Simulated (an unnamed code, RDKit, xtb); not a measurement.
# Isomers of C3H10N2Si2, a sample narrowed down, part 2 of 2

A sample of isomers of C3H10N2Si2 is drawn. Aim: find which of them has the lowest free energy at 298.15 K, then its properties. The sample is small against all isomers, and the most stable one of this formula need not be in it.

xtb, the unnamed code and PySCF; isolated molecules. Earlier steps stand in the parts before.

## (9) Energies at the top level

Single points at CCSD(T)/def2-SVP + MP2/def2-TZVPP - MP2/def2-SVP on the refined geometries decide the order.

c968c, CCSD(T)/def2-SVP:

File input.yaml:

```yaml
crystal:
  periodic: [false, false, false]
  atoms:
    - {symbol: C, position_ang: [0.617323, 0.171865, 0.622830]}
    - {symbol: C, position_ang: [0.272249, 0.783314, -0.703526]}
    - {symbol: C, position_ang: [1.039094, 2.096283, -1.012833]}
    - {symbol: "N", position_ang: [-0.156974, -0.373684, 1.474421]}
    - {symbol: "N", position_ang: [0.817720, 0.787867, -3.427402]}
    - {symbol: Si, position_ang: [0.914780, 2.442830, -2.870566]}
    - {symbol: Si, position_ang: [0.620724, -0.402324, -2.169045]}
    - {symbol: H, position_ang: [-1.131511, -0.319006, 1.143182]}
    - {symbol: H, position_ang: [1.700245, 0.180467, 0.862657]}
    - {symbol: H, position_ang: [-0.819732, 0.968996, -0.736166]}
    - {symbol: H, position_ang: [2.110403, 1.962057, -0.770292]}
    - {symbol: H, position_ang: [0.679918, 2.927622, -0.381899]}
    - {symbol: H, position_ang: [2.106742, 3.168890, -3.409121]}
    - {symbol: H, position_ang: [-0.295419, 3.255123, -3.220299]}
    - {symbol: H, position_ang: [0.875970, 0.536715, -4.410358]}
    - {symbol: H, position_ang: [1.841946, -1.232721, -1.918715]}
    - {symbol: H, position_ang: [-0.522549, -1.336446, -2.403718]}
basis:
  gaussian:
    orbitals: def2-SVP
correlation:
  method: ccsd_t
  frozen_orbitals: {Si: 5, C: 1, H: 0, "N": 1}
```

Command:

```console
$ dft run input.yaml --threads 2 --pin off --max-ram 5220MiB --events-out events.jsonl --progress --plain --runs-dir runs
```

The program printed (excerpt; [...] marks lines left out):

```text
Warning: RAYON_NUM_THREADS=2 ignored (pool sized by the plan → 2); use --threads N
Functional definition: HF
  name "HF"
[...]
1575 factors; integrals over basis functions are off by at most 1.2e-3 eV
[...]
mean field -21928.97809999 eV, -805.8750811795 hartree, gradient 2.7e-6 eV, S^2 0.000000; 0 other end points of the search recorded, 0 dependent functions left out
15 core orbitals not correlated: weight in the atoms' cores, before any rotation towards them, 1.000 or more for the frozen orbitals, at most 0.000 for the correlated occupied ones
reference -21928.97809999 eV, -805.8750811795 hartree; 20, 20 occupied and 121, 121 virtual orbitals, 1575 factors
second order -25.41327757 eV of doubles, -0.00000000 eV of singles
cycle   1  -26.51959400 eV  change    -1.1e0 eV  update   1.2e-1
[...]
cycle   9  -27.44977018 eV  change   -1.1e-5 eV  update   2.9e-5
perturbative correction -0.93066065 eV, -0.0342011482 hartree
Total energy: -21957.35853083 eV, -806.9180427757 hartree
```

Wall time 68 s (2 threads of Intel Xeon at 2.70GHz, shared host); peak memory 1.4 GiB.

## (10) c968c at MP2/def2-TZVPP

input.yaml, as its differences from that of step 9:

```diff
@@ -21,6 +21,3 @@
 basis:
-  gaussian:
-    orbitals: def2-SVP
-correlation:
-  method: ccsd_t
-  frozen_orbitals: {Si: 5, C: 1, H: 0, "N": 1}
+  gaussian: {orbitals: def2-TZVPP}
+correlation: {method: mp2, frozen_orbitals: {Si: 5, C: 1, H: 0, "N": 1}}
```

Command:

```console
$ dft run input.yaml --threads 2 --pin off --max-ram 5220MiB --events-out events.jsonl --progress --plain --runs-dir runs
```

The program printed:

```text
Warning: RAYON_NUM_THREADS=2 ignored (pool sized by the plan → 2); use --threads N
[... 2 set-up lines as earlier in the session ...]
  exchange = exact_x
  correlation = 0
2213 factors; integrals over basis functions are off by at most 1.1e-3 eV
mean field evaluation 1: about -21934.8413 eV, gradient 5.0e1 eV
mean field evaluation 2: about -21935.2352 eV, gradient 5.1e1 eV
mean field evaluation 4: about -21941.6470 eV, gradient 5.6e0 eV
mean field evaluation 8: about -21941.7750 eV, gradient 4.2e-1 eV
mean field evaluation 16: about -21941.7765 eV, gradient 2.2e-6 eV
mean field -21941.77653532 eV, -806.3454150028 hartree, gradient 2.2e-6 eV, S^2 0.000000; 0 other end points of the search recorded, 0 dependent functions left out
15 core orbitals not correlated: weight in the atoms' cores, before any rotation towards them, 1.000 or more for the frozen orbitals, at most 0.000 for the correlated occupied ones
reference -21941.77653532 eV, -806.3454150028 hartree; 20, 20 occupied and 344, 344 virtual orbitals, 2213 factors
second order -31.37680659 eV of doubles, -0.00000000 eV of singles
Total energy: -21973.15334191 eV, -807.4984913768 hartree
```

It took 26 s on 2 threads of Intel Xeon at 2.70GHz, shared host; peak memory 1.5 GiB.

## (11) c950c at CCSD(T)/def2-SVP

File input.yaml:

```yaml
basis:
  gaussian:
    orbitals: def2-SVP
crystal:
  periodic: [false, false, false]
  atoms:
    - {symbol: C, position_ang: [-1.082338, -1.613432, 0.896856]}
    - {symbol: C, position_ang: [-0.888684, 1.039337, -0.760088]}
    - {symbol: C, position_ang: [-0.784140, 2.463213, -0.548105]}
    - {symbol: "N", position_ang: [-0.152334, 0.926741, 2.043808]}
    - {symbol: "N", position_ang: [-0.654988, 3.595986, -0.298276]}
    - {symbol: Si, position_ang: [-1.293342, 0.243028, 0.942313]}
    - {symbol: Si, position_ang: [0.704133, 0.358105, -1.563648]}
    - {symbol: H, position_ang: [-1.702932, -2.065196, 0.106152]}
    - {symbol: H, position_ang: [-0.033576, -1.900506, 0.720575]}
    - {symbol: H, position_ang: [-1.398642, -2.060199, 1.854042]}
    - {symbol: H, position_ang: [-2.737093, 0.568073, 1.189246]}
    - {symbol: H, position_ang: [-0.005304, 0.495895, 2.951677]}
    - {symbol: H, position_ang: [-0.091939, 1.940121, 2.119759]}
    - {symbol: H, position_ang: [-1.731608, 0.832446, -1.446671]}
    - {symbol: H, position_ang: [0.465457, -1.072063, -1.920107]}
    - {symbol: H, position_ang: [1.836431, 0.458483, -0.602317]}
    - {symbol: H, position_ang: [1.012024, 1.129982, -2.801594]}
magnetization:
  spin_polarized: false
  initial_magnetization: 0
correlation:
  method: ccsd_t
  frozen_orbitals: {Si: 5, C: 1, H: 0, "N": 1}
```

Command:

```console
$ dft run input.yaml --threads 2 --pin off --max-ram 5220MiB --events-out events.jsonl --progress --plain --runs-dir runs
```

The program printed (excerpt; [...] marks lines left out):

```text
Warning: RAYON_NUM_THREADS=2 ignored (pool sized by the plan → 2); use --threads N
[... 2 set-up lines as earlier in the session ...]
[...]
1574 factors; integrals over basis functions are off by at most 1.3e-3 eV
[...]
mean field -21928.99755017 eV, -805.8757959604 hartree, gradient 2.8e-6 eV, S^2 0.000000; 0 other end points of the search recorded, 0 dependent functions left out
15 core orbitals not correlated: weight in the atoms' cores, before any rotation towards them, 1.000 or more for the frozen orbitals, at most 0.000 for the correlated occupied ones
reference -21928.99755017 eV, -805.8757959604 hartree; 20, 20 occupied and 121, 121 virtual orbitals, 1574 factors
second order -25.48027950 eV of doubles, -0.00000000 eV of singles
cycle   1  -26.41802758 eV  change   -9.4e-1 eV  update   1.3e-1
[...]
cycle   9  -27.40528073 eV  change    1.1e-6 eV  update   1.5e-5
perturbative correction -0.93283319 eV, -0.0342809873 hartree
Total energy: -21957.33566409 eV, -806.9172024387 hartree
```

It took 59 s on 2 threads of Intel Xeon at 2.70GHz, shared host; peak memory 1.4 GiB.

For c039b the log finds that unrestricted Hartree-Fock orbitals lie lower, a sign to watch the closed-shell reference there.

## (12) Putting it together

Energies in kcal/mol from c950c; G adds the thermal terms to the CCSD(T)/def2-SVP + MP2/def2-TZVPP - MP2/def2-SVP energy. The columns left of the relaxed level are at the tight-binding geometries.

| label | SMILES | spin | GFN2-xTB | HF/STO-3G | r2SCAN-D4/def2-SVP | r2SCAN-D4/def2-SVP, relaxed | HF/def2-SVP | MP2/def2-SVP | CCSD(T)/def2-SVP + MP2/def2-TZVPP - MP2/def2-SVP | G | share at equilibrium | T1 |
| --- | --- | --- | --- | --- | --- | --- | --- | --- | --- | --- | --- | --- |
| c950c | C[Si@@H](N)[C@H]([SiH3])C#N | singlet | 0.0 | 0.0 | 0.0 | 0.0 | 0.0 | 0.0 | 0.0 | 0.0 | 99.6 % | 0.012 |
| c968c | N=C[C@H]1C[SiH2]N[SiH2]1 | singlet | -23.1 | 3.4 | -3.2 | -4.4 | 0.4 | 2.0 | -0.7 | 3.2 | 0.4 % | 0.012 |
| c039b | C=C1CN([SiH3])[Si@@H]1N | singlet | -23.6 | 21.2 | 4.3 | 3.2 | 4.0 | 10.2 | 4.4 | 5.8 | < 0.1 % | 0.012 |

Lowest found: c950c, `C[Si@@H](N)[C@H]([SiH3])C#N`, a singlet. Bond lengths: C2–C3 1.443 Å, C3–N5 1.167 Å, C1–Si6 1.869 Å, C2–Si6 1.923 Å, N4–Si6 1.727 Å, C2–Si7 1.910 Å, C1–H8 1.102 Å, C1–H9 1.102 Å, C1–H10 1.103 Å, Si6–H11 1.500 Å, N4–H12 1.016 Å, N4–H13 1.018 Å, C2–H14 1.107 Å, Si7–H15 1.493 Å, Si7–H16 1.489 Å, Si7–H17 1.491 Å. Some angles: C2–C3–N5 175.5°, C3–C2–Si6 107.1°, C3–C2–Si7 110.7°, Si6–C2–Si7 113.6°, C1–Si6–C2 111.5°, C1–Si6–N4 109.5°, C2–Si6–N4 105.2°, C3–C2–H14 109.3°, Si6–C2–H14 108.2°, Si7–C2–H14 107.9°.

```xyz
17

C    -1.0823   -1.6134    0.8969
C    -0.8887    1.0393   -0.7601
C    -0.7841    2.4632   -0.5481
N    -0.1523    0.9267    2.0438
N    -0.6550    3.5960   -0.2983
Si   -1.2933    0.2430    0.9423
Si    0.7041    0.3581   -1.5636
H    -1.7029   -2.0652    0.1062
H    -0.0336   -1.9005    0.7206
H    -1.3986   -2.0602    1.8540
H    -2.7371    0.5681    1.1892
H    -0.0053    0.4959    2.9517
H    -0.0919    1.9401    2.1198
H    -1.7316    0.8324   -1.4467
H     0.4655   -1.0721   -1.9201
H     1.8364    0.4585   -0.6023
H     1.0120    1.1300   -2.8016
```

## (13) Results

The summary covers parts 1 to 2.

| quantity | value |
| --- | --- |
| lowest structure found | C[Si@@H](N)[C@H]([SiH3])C#N, singlet |
| next finalist | N=C[C@H]1C[SiH2]N[SiH2]1, singlet, 3.2 kcal/mol higher in G |
| share at equilibrium, among the finalists | 99.6 % |
| funnel | 53 starts, 50 minima at GFN2-xTB, 16 screening runs, 3 relaxed, 3 ranked |

`C[Si@@H](N)[C@H]([SiH3])C#N` comes out lowest. The margin of 3.2 kcal/mol over the next finalist is beyond the usual error of the last level; it says nothing of structures that weren't ranked. The thermal terms turn the order: in electronic energy alone `N=C[C@H]1C[SiH2]N[SiH2]1` is lowest. They come from GFN2-xTB, so the order rests on a rough term. HF/STO-3G, HF/def2-SVP and MP2/def2-SVP already put its bonding pattern lowest among the structures in one piece; GFN2-xTB favours the singlet C=C1CN([SiH3])[Si@@H]1N; r2SCAN-D4/def2-SVP and r2SCAN-D4/def2-SVP, relaxed favour the singlet N=C[C@H]1C[SiH2]N[SiH2]1. 10 minima inside the window were never screened. The search is not exhaustive (a finite list of starts, one conformer a finalist), so a lower isomer can't be ruled out. Patterns outside the rules of the enumeration were met only by chance. The lowest isomer need not be the one that is made and kept in a bottle, which depends on barriers.
